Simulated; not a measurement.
# GaP (SC16): the structure under pressure, part 2 of 4

Aim: for GaP (SC16), follow the structure under pressure.

DFT r2SCAN, scalar-relativistic, plane waves, PAW. Earlier steps stand in the parts before.

### 3 Cell and atoms relaxed at 18 GPa

It takes the final geometry of step 2.

File input.yaml:

```yaml
crystal:
  lattice:
    - [6.4495326423, 0.0, 0.0]
    - [0.0, 6.4495326423, 0.0]
    - [0.0, 0.0, 6.4495326423]
  atoms:
    - { symbol: Ga, position: [0.1055371879, 0.1055371879, 0.1055371879] }
    - { symbol: Ga, position: [0.8944628121, 0.8944628121, 0.8944628121] }
    - { symbol: Ga, position: [0.3944628121, 0.8944628121, 0.6055371879] }
    - { symbol: Ga, position: [0.6055371879, 0.1055371879, 0.3944628121] }
    - { symbol: Ga, position: [0.6055371879, 0.3944628121, 0.8944628121] }
    - { symbol: Ga, position: [0.3944628121, 0.6055371879, 0.1055371879] }
    - { symbol: Ga, position: [0.8944628121, 0.6055371879, 0.3944628121] }
    - { symbol: Ga, position: [0.1055371879, 0.3944628121, 0.6055371879] }
    - { symbol: P, position: [0.5968504265, 0.5968504265, 0.5968504265] }
    - { symbol: P, position: [0.4031495735, 0.4031495735, 0.4031495735] }
    - { symbol: P, position: [0.9031495735, 0.4031495735, 0.0968504265] }
    - { symbol: P, position: [0.0968504265, 0.5968504265, 0.9031495735] }
    - { symbol: P, position: [0.0968504265, 0.9031495735, 0.4031495735] }
    - { symbol: P, position: [0.9031495735, 0.0968504265, 0.5968504265] }
    - { symbol: P, position: [0.4031495735, 0.0968504265, 0.9031495735] }
    - { symbol: P, position: [0.5968504265, 0.9031495735, 0.0968504265] }
scf:
  occupations: { method: gaussian, width: 0.03 }
output:
  forces: true
  stress: true
  eigenvalues: true
hamiltonian:
  xc: r2scan
basis:
  ecutwfc: 500
kpoints:
  mp_grid: { grid: [6, 6, 6] }
relax:
  f_tol: 0.005
  max_steps: 60
  cell: { stress_tol: 0.05, p_target: 18 }
```

Launch:

```console
> dft run input.yaml --threads 4 --pin off --max-ram 10240MiB --backend cpu --events-out ev --progress --plain --runs-dir out
```

What it wrote:

```text
Warning: RAYON_NUM_THREADS=4 ignored (pool sized by the plan → 4); use --threads N
Engine: dft, aarch64-unknown-linux-gnu
Pseudopotentials: kind: paw
Pseudopotential: Ga, paw, valence charge 13, recommended cutoff 500 eV (meta_gga), Ga.paw
Pseudopotential: P, paw, valence charge 5, recommended cutoff 500 eV (meta_gga), P.paw
Functional definition: r2SCAN
  parameter k0 = 0.174
  parameter k1 = 0.065
  parameter a1 = 4.9479
  exchange = r2scan_x(k0 = k0, k1 = k1, a1 = a1)
  correlation = r2scan_c
Crystal: 16 atoms, lattice volume = 268.278 Å³
Basis set: ecut = 500 eV, 6859 PW (Γ), exchange–correlation on 192×192×192 points (64 copies of the dense FFT grid, shifted against one another)
Bands: 88, of which v1, the nominal top of the filled ones, is band 72 counted from 1 (71 counted from 0)
Symmetry: 24 space group operations
Space group: Pa-3 (ITA 205), of the structure as read, at distance tolerance 6.4e-5 Å
k-points: 24 of 216
Non-local potential: Ga, projectors of the file, l = 0: 2, l = 1: 2, l = 2: 3, l = 3: 1
Non-local potential: P, projectors of the file, l = 0: 2, l = 1: 2, l = 2: 2
PAW form: soft (Blöchl's): semilocal exchange-correlation on the pseudo side does not see the compensation charge
PAW frozen core: Ga, regenerated for the run's functional (the file was generated under x = pbe(κ = 0.804, μ = 0.2195149727645171), c = pbe(β = 0.06672455060314922))
PAW frozen core: P, regenerated for the run's functional (the file was generated under x = pbe(κ = 0.804, μ = 0.2195149727645171), c = pbe(β = 0.06672455060314922))
PAW one-centre angular grid: Ga, 590 points (default); XC on 160 Gauss nodes
PAW one-centre angular grid: P, 302 points (default); XC on 160 Gauss nodes
Initial density: superposition of atomic densities (neutral atoms: chi_scale 0, normalization atom), corrected by the library's trained network
Initial wavefunctions: pseudopotential atomic-orbital guess
Functional: x = r2scan, c = r2scan; τ floored in thin density (d = 2e-4 eV/Å³)
SCF iter   1: F=—  HF=-36395.997383 eV  |F-HF|=—  |Δ(HF+E_count)|=         —  Δρ=1.10e-2  dr2=2.72e-1  dr2_τ=9.23e-2  ethr=1.77e-3  ⟨swp⟩=8.0  Hψ=9293  notcnv=0  defer=18
preconditioner: auto → Resta (q_TF=auto, 2.460 Å⁻¹)  ε∞=4.5  [insulator: Δε(μ)=0.123 eV  Ē_g=14.634 eV  σ=0.030 eV  W_gap=0.71  n_scr=80 (ndim 8)  ℏωp=27.2 eV  f_vac=0.000  D(μ)=1.17/eV (n_scr^D=0)  ε∞_Penn≈4.5]
SCF iter   2: F=—  HF=-36396.146157 eV  |F-HF|=—  |Δ(HF+E_count)|=   1.49e-1  Δρ=3.98e-3  dr2=3.46e-2  dr2_τ=1.11e-3  ethr=1.89e-4  ⟨swp⟩=3.0  Hψ=4444  notcnv=0  defer=246
SCF iter   3: F=—  HF=-36396.140525 eV  |F-HF|=—  |Δ(HF+E_count)|=   5.63e-3  Δρ=2.77e-3  dr2=1.56e-2  dr2_τ=2.06e-4  ethr=2.40e-5  ⟨swp⟩=2.0  Hψ=3723  notcnv=0  defer=246
SCF iter   4: F=—  HF=-36396.140005 eV  |F-HF|=—  |Δ(HF+E_count)|=   5.20e-4  Δρ=4.29e-4  dr2=3.99e-4  dr2_τ=1.37e-5  ethr=1.08e-5  ⟨swp⟩=3.0  Hψ=3732  notcnv=0  defer=246
SCF iter   5: F=—  HF=-36396.140334 eV  |F-HF|=—  |Δ(HF+E_count)|=   3.29e-4  Δρ=1.41e-4  dr2=5.26e-5  dr2_τ=1.07e-6  ethr=2.77e-7  ⟨swp⟩=3.0  Hψ=4153  notcnv=0  defer=246
SCF iter   6: F=—  HF=-36396.140482 eV  |F-HF|=—  |Δ(HF+E_count)|=   1.48e-4  Δρ=2.03e-5  dr2=7.32e-7  dr2_τ=1.22e-7  ethr=3.65e-8  ⟨swp⟩=2.0  Hψ=2633  notcnv=0  defer=246
SCF iter   7: F=-36396.140483 eV  HF=-36396.140483 eV  |F-HF|=5.90e-8  |Δ(HF+E_count)|=   1.29e-6  Δρ=5.42e-6  dr2=6.77e-8  dr2_τ=1.98e-9  ethr=6.94e-11  ⟨swp⟩=13.8  Hψ=11781  notcnv=0
SCF 1 converged in 7 iterations: F = -36396.140483 eV  dr2 = 6.77e-8
relax step   1: F+E_penalty+E_count = -36396.14048296 eV  Δ(F+E_penalty+E_count) = +0.000e0 eV  max|allowed force component| = 3.059e-4 eV/Å  Δτ_max = 0.0000 Å  P = +11.990 GPa  Ω = 268.278 Å³  (7 SCF iters, dr2 threshold 1.00e-7 eV, accepted)
[... from here on, the SCF cycles and remarks between the steps are left out ...]
relax step   2: F+E_penalty+E_count = -36395.11704661 eV  Δ(F+E_penalty+E_count) = +1.023e0 eV  max|allowed force component| = 7.061e-2 eV/Å  Δτ_max = 0.0086 Å  P = +17.577 GPa  Ω = 257.007 Å³  energy of the carried Pulay correction = +3.639e-3 eV  (7 SCF iters, dr2 threshold 1.60e-6 eV, accepted)
relax step   3: F+E_penalty+E_count = -36394.96897316 eV  Δ(F+E_penalty+E_count) = +1.481e-1 eV  max|allowed force component| = 5.478e-2 eV/Å  Δτ_max = 0.0053 Å  P = +18.173 GPa  Ω = 255.615 Å³  energy of the carried Pulay correction = +4.100e-3 eV  (5 SCF iters, dr2 threshold 4.47e-7 eV, accepted)
relax step   4: F+E_penalty+E_count = -36394.96797440 eV  Δ(F+E_penalty+E_count) = +9.988e-4 eV  max|allowed force component| = 3.740e-2 eV/Å  Δτ_max = 0.0070 Å  P = +17.896 GPa  Ω = 255.561 Å³  energy of the carried Pulay correction = +4.118e-3 eV  (7 SCF iters, dr2 threshold 1.88e-7 eV, accepted)
relax step   5: F+E_penalty+E_count = -36394.90324458 eV  Δ(F+E_penalty+E_count) = +6.473e-2 eV  max|allowed force component| = 6.619e-3 eV/Å  Δτ_max = 0.0075 Å  P = +17.985 GPa  Ω = 254.964 Å³  energy of the carried Pulay correction = +4.316e-3 eV  (6 SCF iters, dr2 threshold 8.74e-8 eV, accepted)
relax step   6: F+E_penalty+E_count = -36394.90553506 eV  Δ(F+E_penalty+E_count) = -2.290e-3 eV  max|allowed force component| = 1.110e-3 eV/Å  Δτ_max = 0.0010 Å  P = +18.003 GPa  Ω = 254.984 Å³  energy of the carried Pulay correction = +4.309e-3 eV  (5 SCF iters, dr2 threshold 2.74e-9 eV, accepted)
relax step   7: F+E_penalty+E_count = -36394.90167875 eV  Δ(F+E_penalty+E_count) = +3.856e-3 eV  max|allowed force component| = 1.065e-3 eV/Å  Δτ_max = 0.0000 Å  P = +17.992 GPa  Ω = 254.984 Å³  stress off target by 8.44e-3 GPa  SCF on the basis re-selected at this cell (its energy is not comparable with the rows above)  (7 SCF iters)
basis re-selected at this cell: Δ(F+E_penalty+E_count) = +3.856e-3 eV, ΔP = -0.011 GPa vs the last step (what re-selecting the basis moved, of the pressure what is left beyond the Pulay correction that the steps carried, after the strain that the cell walked since its last selection, with what the two solves' SCF thresholds leave and, on support functions, any second-order correction that the steps lacked; it is no measure of the basis error at this ecutwfc). This SCF's stress stands 8.44e-3 GPa from its target on what of the cell is left free (relax.cell.stress_tol is 5.00e-2 GPa) and its largest allowed force component is 1.07e-3 eV/Å (relax.f_tol is 5.00e-3 eV/Å): within both
SCF converged after 7 iterations
Free energy (F): -36394.901679 eV
Harris-Foulkes:  -36394.901679 eV  (|F-HF|=2.18e-11)
Internal energy: -36394.900719 eV  (E = F + TS)
E sigma→0 (E₀):  -36394.901199 eV
Entropy (-TS):   -0.000960 eV (-0.060 meV/atom)
Fermi energy:    11.104589 eV
--- Per-component energies (eV) ---
  E_band       = -107.169431
  E_kinetic    = 1527.446458
  E_local      = -16052.412256  (includes V_loc(G=0)·N_el)
  E_nonlocal   = 3667.729963
  E_hartree    = 7575.721894
  E_xc         = -990.556576
  E_vxc        = -1031.248963  (∫ρ·V_xc dr)
  E_paw        = -20613.993860  (= ΣΔE_a)
  E_vpaw       = -3420.197381  (= ΣTr[D̂ρ^β])
  E_aug_tail   = -0.000309  (compensation charges beyond the density's cutoff)
  E_vtau       = 50.069147  (kinetic-family band-sum trace: ∫τ·v_τ [+ j·A + Jᵃ·Aᵃ] dr)
  E_ewald      = -11502.884737
  E_core_change = -5.951296  (= ΣΔE_core)
  E_smearing   = -0.000960  (= −TS)
  E_closure    = 0.000000  (closes the sum)
  Σ components = -36394.901679   (vs F -36394.901679, Δ=0.00e0)
--- Forces (eV/Å), atoms counted from 1 ---
  atom   1  Ga     0.00106542     0.00106542     0.00106542
  atom   2  Ga    -0.00106542    -0.00106542    -0.00106542
  atom   3  Ga    -0.00106542    -0.00106542     0.00106542
  atom   4  Ga     0.00106542     0.00106542    -0.00106542
  atom   5  Ga     0.00106542    -0.00106542    -0.00106542
  atom   6  Ga    -0.00106542     0.00106542     0.00106542
  atom   7  Ga    -0.00106542     0.00106542    -0.00106542
  atom   8  Ga     0.00106542    -0.00106542     0.00106542
  atom   9  P      0.00075609     0.00075609     0.00075609
  atom  10  P     -0.00075609    -0.00075609    -0.00075609
  atom  11  P     -0.00075609    -0.00075609     0.00075609
  atom  12  P      0.00075609     0.00075609    -0.00075609
  atom  13  P      0.00075609    -0.00075609    -0.00075609
  atom  14  P     -0.00075609     0.00075609     0.00075609
  atom  15  P     -0.00075609     0.00075609    -0.00075609
  atom  16  P      0.00075609    -0.00075609     0.00075609
  max |Σ_I F_I| component: 2.55e-17 eV/Å
--- Stress (GPa, compression-positive) ---
       17.991563       0.000000       0.000000
        0.000000      17.991563       0.000000
        0.000000       0.000000      17.991563
  P = ⅓ Tr σ = 17.9916 GPa (179.916 kbar)
--- Band table (eV; the first three rows and the last of 24) ---
  k-point 0: bands = ["-5.3360", "-5.1549", "-5.1549", "-5.1549", "-4.9715", "-4.9715", "-4.9715", "-4.8873", "-4.8873", "-4.8873", "-4.8359", "-4.8359", "-4.8359", "-4.8323", "-4.8323", "-4.8323", "-4.8126", "-4.8126", "-4.7796", "-4.7796", "-4.7739", "-4.7739", "-4.7739", "-4.7472", "-4.7472", "-4.7472", "-4.7452", "-4.7452", "-4.6464", "-4.5621", "-4.5621", "-4.5621", "-4.5561", "-4.5301", "-4.5301", "-4.5301", "-4.5293", "-4.5293", "-4.5065", "-4.5065", "-4.5065", "-2.5709", "-2.5709", "-2.5709", "-0.2691", "-0.2691", "-0.2691", "0.3449", "2.6081", "2.6081", "2.6081", "3.2963", "3.2963", "3.2963", "4.2936", "4.7578", "4.7578", "5.4728", "5.4728", "5.4728", "6.1785", "6.1785", "6.1785", "7.6246", "7.6246", "7.6246", "8.7788", "8.7788", "10.3712", "10.3963", "11.5046", "11.5046", "11.5046", "13.7252", "13.7252", "13.7252", "14.0407", "14.0407", "14.0407", "14.4116", "14.4116", "14.4116", "14.5241", "14.9113", "14.9113", "14.9113", "15.5519", "15.6208"]
[... 3 lines left out ...]
--- Relaxed structure (6 steps of the walk, 6 accepted, 1 SCFs on fresh bases) ---
  F+E_penalty+E_count = -36394.90167875 eV   max|allowed force component| = 1.065e-3 eV/Å   (the final SCF, on the basis selected at the relaxed cell)
  cell:  # Å, volume = 254.9839 Å³
    - [6.341191933622919, 2.6177099371719533e-32, 0.0]
    - [2.6177099371719533e-32, 6.341191933622919, 0.0]
    - [0.0, 0.0, 6.341191933622919]
  atoms:
    - { symbol: Ga, position: [0.10756698006884671, 0.10756698006884671, 0.10756698006884671] }
    - { symbol: Ga, position: [0.8924330199311531, 0.8924330199311531, 0.8924330199311531] }
    - { symbol: Ga, position: [0.39243301993115326, 0.8924330199311531, 0.6075669800688467] }
    - { symbol: Ga, position: [0.6075669800688467, 0.10756698006884671, 0.39243301993115326] }
    - { symbol: Ga, position: [0.6075669800688467, 0.39243301993115326, 0.8924330199311531] }
    - { symbol: Ga, position: [0.39243301993115326, 0.6075669800688467, 0.10756698006884671] }
    - { symbol: Ga, position: [0.8924330199311531, 0.6075669800688467, 0.39243301993115326] }
    - { symbol: Ga, position: [0.10756698006884671, 0.39243301993115326, 0.6075669800688467] }
    - { symbol: P, position: [0.5988515656109639, 0.5988515656109639, 0.5988515656109639] }
    - { symbol: P, position: [0.401148434389036, 0.401148434389036, 0.401148434389036] }
    - { symbol: P, position: [0.9011484343890358, 0.401148434389036, 0.09885156561096403] }
    - { symbol: P, position: [0.09885156561096403, 0.5988515656109639, 0.9011484343890359] }
    - { symbol: P, position: [0.09885156561096403, 0.9011484343890359, 0.401148434389036] }
    - { symbol: P, position: [0.9011484343890358, 0.09885156561096403, 0.5988515656109639] }
    - { symbol: P, position: [0.401148434389036, 0.09885156561096403, 0.9011484343890359] }
    - { symbol: P, position: [0.5988515656109639, 0.9011484343890359, 0.09885156561096403] }
```

Wall time 2.3 min (4 threads of Arm Neoverse V1, shared host); peak memory 1.7 GiB.

Relaxation path:

| step | energy from step 1 (eV/cell) | largest force component (eV/Å) | pressure (GPa) | volume (Å³) |
| --- | --- | --- | --- | --- |
| 1 | 0.0000 | 0.0003 | 11.99 | 268.28 |
| 2 | 1.0234 | 0.0706 | 17.58 | 257.01 |
| 3 | 1.1715 | 0.0548 | 18.17 | 255.61 |
| 4 | 1.1725 | 0.0374 | 17.90 | 255.56 |
| 5 | 1.2372 | 0.0066 | 17.98 | 254.96 |
| 6 | 1.2349 | 0.0011 | 18.00 | 254.98 |
| 7 | 1.2388 | 0.0011 | 17.99 | 254.98 |

Step 1 is the start. Step 7 repeats the geometry before it on a plane-wave basis chosen anew for that cell, so its energy need not be comparable with the rows above.

«Before» is this run's own start.

|  | before | after | change |
| --- | --- | --- | --- |
| a (Å) | 6.450 | 6.341 | -1.7 % |
| b (Å) | 6.450 | 6.341 | -1.7 % |
| c (Å) | 6.450 | 6.341 | -1.7 % |
| volume (Å³/atom) | 16.77 | 15.94 | -5.0 % |
| shortest distance (Å) | 2.164 | 2.171 | +0.4 % |
| space group (0.01 Å) | Pa-3 | Pa-3 | same |

The run keeps the 24 symmetry operations of the start, so it could not have lowered the symmetry.

[end of part 2 of 4]
